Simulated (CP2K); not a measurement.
# A workflow on C3H5ClSi (SMILES C=C=C([SiH3])Cl)

Wanted: a structure relaxation (GFN2-xTB), then a geometry optimisation (GFN2-xTB), then a structure relaxation (GFN2-xTB), then a structure relaxation (GFN2-xTB), then a structure relaxation (GFN2-xTB), then a geometry optimisation (GFN2-xTB) of C3H5ClSi. 

The calculation is run with CP2K 2026.2.

4 further runs of the same task are left out: 2 that didn't finish, 2 set aside as unsound or not needed.

**1. The system as given**

C3H5ClSi: 10 atoms, total charge 0, spin state singlet. SMILES: `C=C=C([SiH3])Cl`. 

Bond lengths: C1–C2 1.296 Å, C2–C3 1.295 Å, C3–Si4 1.899 Å, C3–Cl5 1.759 Å, C1–H6 1.079 Å, C1–H7 1.078 Å, Si4–H8 1.459 Å, Si4–H9 1.464 Å, Si4–H10 1.464 Å. Some angles: C1–C2–C3 177.7°, C2–C3–Si4 125.1°, C2–C3–Cl5 119.1°, Si4–C3–Cl5 115.8°, C2–C1–H6 121.8°, C2–C1–H7 121.7°, C3–Si4–H8 107.4°, C3–Si4–H9 108.2°, C3–Si4–H10 108.2°, H6–C1–H7 116.5°.

**2. A structure relaxation at GFN2-xTB (held atoms (8, 4), held value 1.4592 angstrom, restraint k 0.5 a.u.) (run 1)**

Contents of molecule.xyz:

```xyz
10

C     -0.666609     2.063813    -0.546372
C     -0.371179     0.802963    -0.583962
C     -0.060649    -0.454587    -0.572382
Si     0.619381    -1.396467     0.929968
Cl    -0.271409    -1.402287    -2.039502
H      0.059171     2.825053    -0.785762
H     -1.651229     2.406733    -0.271822
H      0.824410    -2.781980     0.520600
H     -0.358959    -1.297267     2.014288
H      1.877081    -0.766037     1.334918
```

Contents of gas.inp:

```
&GLOBAL
   PROJECT gas
   RUN_TYPE GEO_OPT
   PRINT_LEVEL LOW
&END GLOBAL

&FORCE_EVAL
   METHOD QUICKSTEP
   &DFT
      &QS
         METHOD XTB
         EPS_DEFAULT 1.0E-10
         &XTB
            GFN_TYPE TBLITE
            &TBLITE
               METHOD GFN2
            &END TBLITE
            CHECK_ATOMIC_CHARGES F
         &END XTB
      &END QS
      &POISSON
         PERIODIC NONE
         POISSON_SOLVER ANALYTIC
      &END POISSON
      &SCF
         SCF_GUESS ATOMIC
         EPS_SCF 1.0E-07
         MAX_SCF 150
         ADDED_MOS 2
         &DIAGONALIZATION
            ALGORITHM STANDARD
         &END DIAGONALIZATION
         &MIXING
            METHOD DIRECT_P_MIXING
            ALPHA 0.4
         &END MIXING
         &SMEAR ON
            METHOD FERMI_DIRAC
            ELECTRONIC_TEMPERATURE [K] 300
         &END SMEAR
      &END SCF
      &PRINT
         &MOMENTS
            PERIODIC F
            REFERENCE COM
            MAX_MOMENT 1
         &END MOMENTS
         &MULLIKEN OFF
         &END MULLIKEN
         &HIRSHFELD OFF
         &END HIRSHFELD
      &END PRINT
   &END DFT
   &SUBSYS
      &CELL
         ABC 19.5 21.6 20.1
         PERIODIC NONE
      &END CELL
      &TOPOLOGY
         COORD_FILE_NAME molecule.xyz
         COORD_FILE_FORMAT XYZ
         &CENTER_COORDINATES
         &END CENTER_COORDINATES
      &END TOPOLOGY
      &COLVAR
         &DISTANCE
            ATOMS 8 4
         &END DISTANCE
      &END COLVAR
   &END SUBSYS
&END FORCE_EVAL

&MOTION
   &GEO_OPT
      OPTIMIZER LBFGS
      MAX_ITER 100
      MAX_FORCE 0.001
      RMS_FORCE 6.7E-04
   &END GEO_OPT
   &CONSTRAINT
      &COLLECTIVE
         COLVAR 1
         INTERMOLECULAR T
         TARGET [angstrom] 1.4592
         &RESTRAINT
            K 0.5
         &END RESTRAINT
      &END COLLECTIVE
   &END CONSTRAINT
   &PRINT
      &TRAJECTORY
         &EACH
            GEO_OPT 1
         &END EACH
      &END TRAJECTORY
      &FORCES ON
         &EACH
            GEO_OPT 1
         &END EACH
      &END FORCES
      &RESTART OFF
      &END RESTART
      &RESTART_HISTORY OFF
      &END RESTART_HISTORY
   &END PRINT
&END MOTION
```

Launch:

```sh
$ OMP_NUM_THREADS=1 cp2k.psmp gas.inp > gas.out
```

Standard output, shortened:

```text
CP2K| version string:                                       CP2K version 2026.2
[...]
 GLOBAL| Method name                                                        CP2K
[...]
 GLOBAL| Run type                                                        GEO_OPT
[...]
                             - Atoms:                                         10
[...]
                             - Spherical basis functions:                     35
[...]
 Number of electrons:                                                         28
[...]
  *** SCF run converged in    21 steps ***
[...]
 ENERGY| Total FORCE_EVAL ( QS ) energy [hartree]            -15.176607533663649
[...]
 OPT| Step number                                                              1
[...]
 OPT| Total energy [hartree]                                      -15.1766077256
[...]
 ***                    GEOMETRY OPTIMIZATION COMPLETED                      ***
[...]
  *** SCF run converged in     1 steps ***
[...]
  Fermi energy:                                                -0.26251693818911
[...]
 TB_DIPOLE| Moment [Debye]          0.56504203       0.83192262       2.55423932
 TB_DIPOLE| Derivative [a.u.]       0.00000000       0.00000000       0.00000000
 ENERGY| Total FORCE_EVAL ( QS ) energy [hartree]            -15.176607725558998
[...]
```

Run time: 0.65 s. Hardware: 1 thread of Arm Neoverse N1, shared host; peak memory 0.14 GiB.

**3. A geometry optimisation at GFN2-xTB (held atoms (8, 4), held value 1.824 angstrom, restraint k 0.5 a.u.) (run 2)**

Contents of molecule.xyz:

```xyz
10

C     -0.717866     2.410191    -0.444030
C     -0.422436     1.149341    -0.481620
C     -0.111906    -0.108209    -0.470040
Si     0.568124    -1.050089     1.032310
Cl    -0.322666    -1.055909    -1.937160
H      0.007914     3.171431    -0.683420
H     -1.702486     2.753111    -0.169480
H      0.824410    -2.781980     0.520600
H     -0.410216    -0.950889     2.116630
H      1.825824    -0.419659     1.437260
```

Contents of calc.inp:

```
&GLOBAL
 PROJECT_NAME calc
 RUN_TYPE GEO_OPT
 PRINT_LEVEL LOW
&END GLOBAL
&FORCE_EVAL
 METHOD Quickstep
 &DFT
  CHARGE 0
  MULTIPLICITY 1
  &QS
   METHOD XTB
   EPS_DEFAULT 1.0E-10
   &XTB
    GFN_TYPE TBLITE
    &TBLITE
     METHOD GFN2
    &END TBLITE
    CHECK_ATOMIC_CHARGES F
   &END XTB
  &END QS
  &POISSON
   PERIODIC NONE
   POISSON_SOLVER ANALYTIC
  &END POISSON
  &SCF
   SCF_GUESS ATOMIC
   EPS_SCF 1.0E-07
   MAX_SCF 150
   ADDED_MOS 2
   &DIAGONALIZATION
    ALGORITHM STANDARD
   &END DIAGONALIZATION
   &MIXING
    METHOD DIRECT_P_MIXING
    ALPHA 0.4
   &END MIXING
   &SMEAR ON
    METHOD FERMI_DIRAC
    ELECTRONIC_TEMPERATURE [K] 300
   &END SMEAR
  &END SCF
  &PRINT
   &MOMENTS
    PERIODIC F
    REFERENCE COM
    MAX_MOMENT 1
   &END MOMENTS
   &MULLIKEN OFF
   &END MULLIKEN
   &HIRSHFELD OFF
   &END HIRSHFELD
  &END PRINT
 &END DFT
 &SUBSYS
  &CELL
   ABC [angstrom] 19.5 22 20.1
   PERIODIC NONE
  &END CELL
  &TOPOLOGY
   COORD_FILE_NAME molecule.xyz
   COORD_FILE_FORMAT XYZ
   &CENTER_COORDINATES
   &END CENTER_COORDINATES
  &END TOPOLOGY
  &COLVAR
   &DISTANCE
    ATOMS 8 4
   &END DISTANCE
  &END COLVAR
 &END SUBSYS
&END FORCE_EVAL
&MOTION
 &GEO_OPT
  OPTIMIZER LBFGS
  MAX_ITER 100
  MAX_FORCE 0.001
  RMS_FORCE 6.7E-04
 &END GEO_OPT
 &CONSTRAINT
  &COLLECTIVE
   COLVAR 1
   INTERMOLECULAR T
   TARGET [angstrom] 1.8240
   &RESTRAINT
    K 0.5
   &END RESTRAINT
  &END COLLECTIVE
 &END CONSTRAINT
 &PRINT
  &TRAJECTORY
   &EACH
    GEO_OPT 1
   &END EACH
  &END TRAJECTORY
  &FORCES ON
   &EACH
    GEO_OPT 1
   &END EACH
  &END FORCES
  &RESTART OFF
  &END RESTART
  &RESTART_HISTORY OFF
  &END RESTART_HISTORY
 &END PRINT
&END MOTION
```

Launch:

```sh
$ OMP_NUM_THREADS=1 cp2k.psmp -i calc.inp -o calc.out
```

Standard output, shortened:

```text
CP2K| version string:                                       CP2K version 2026.2
[...]
 GLOBAL| Method name                                                        CP2K
[...]
 GLOBAL| Run type                                                        GEO_OPT
[...]
                             - Atoms:                                         10
[...]
                             - Spherical basis functions:                     35
[...]
 Number of electrons:                                                         28
[...]
  *** SCF run converged in    21 steps ***
[...]
 ENERGY| Total FORCE_EVAL ( QS ) energy [hartree]            -15.154411550540317
[...]
 OPT| Step number                                                              1
[...]
 OPT| Total energy [hartree]                                      -15.1551504427
[...]
 OPT| Step number                                                              9
[...]
 OPT| Total energy [hartree]                                      -15.1557201563
[...]
 OPT| Step number                                                             10
[...]
  *** SCF run converged in     1 steps ***
[...]
 ENERGY| Total FORCE_EVAL ( QS ) energy [hartree]            -15.155724680274751
[...]
```

It took 1.2 s on 1 thread of Arm Neoverse N1, shared host; peak memory 0.14 GiB.

The path in brief:

```
step  energy from the first frame kept (eV)
   1                                 0.0000
   2                                -0.0036
   3                                -0.0045
   4                                -0.0087
   5                                -0.0113
   6                                -0.0135
   7                                -0.0150
   8                                -0.0153
   9                                -0.0155
  10                                -0.0156
  11                                -0.0156
```

After the run. Bond lengths: C1–C2 1.295 Å, C2–C3 1.297 Å, C3–Si4 1.896 Å, C3–Cl5 1.756 Å, C1–H6 1.078 Å, C1–H7 1.078 Å, Si4–H9 1.461 Å, Si4–H10 1.461 Å. Angles: C1–C2–C3 177.7°, C2–C3–Si4 123.8°, C2–C3–Cl5 119.3°, Si4–C3–Cl5 116.9°, C2–C1–H6 121.7°, C2–C1–H7 121.7°, C3–Si4–H9 109.7°, C3–Si4–H10 109.7°, H6–C1–H7 116.6°, H9–Si4–H10 112.6°. A long bond or contact: Si4–H8 1.802 Å.

(Part 1 of 3 ends here.)
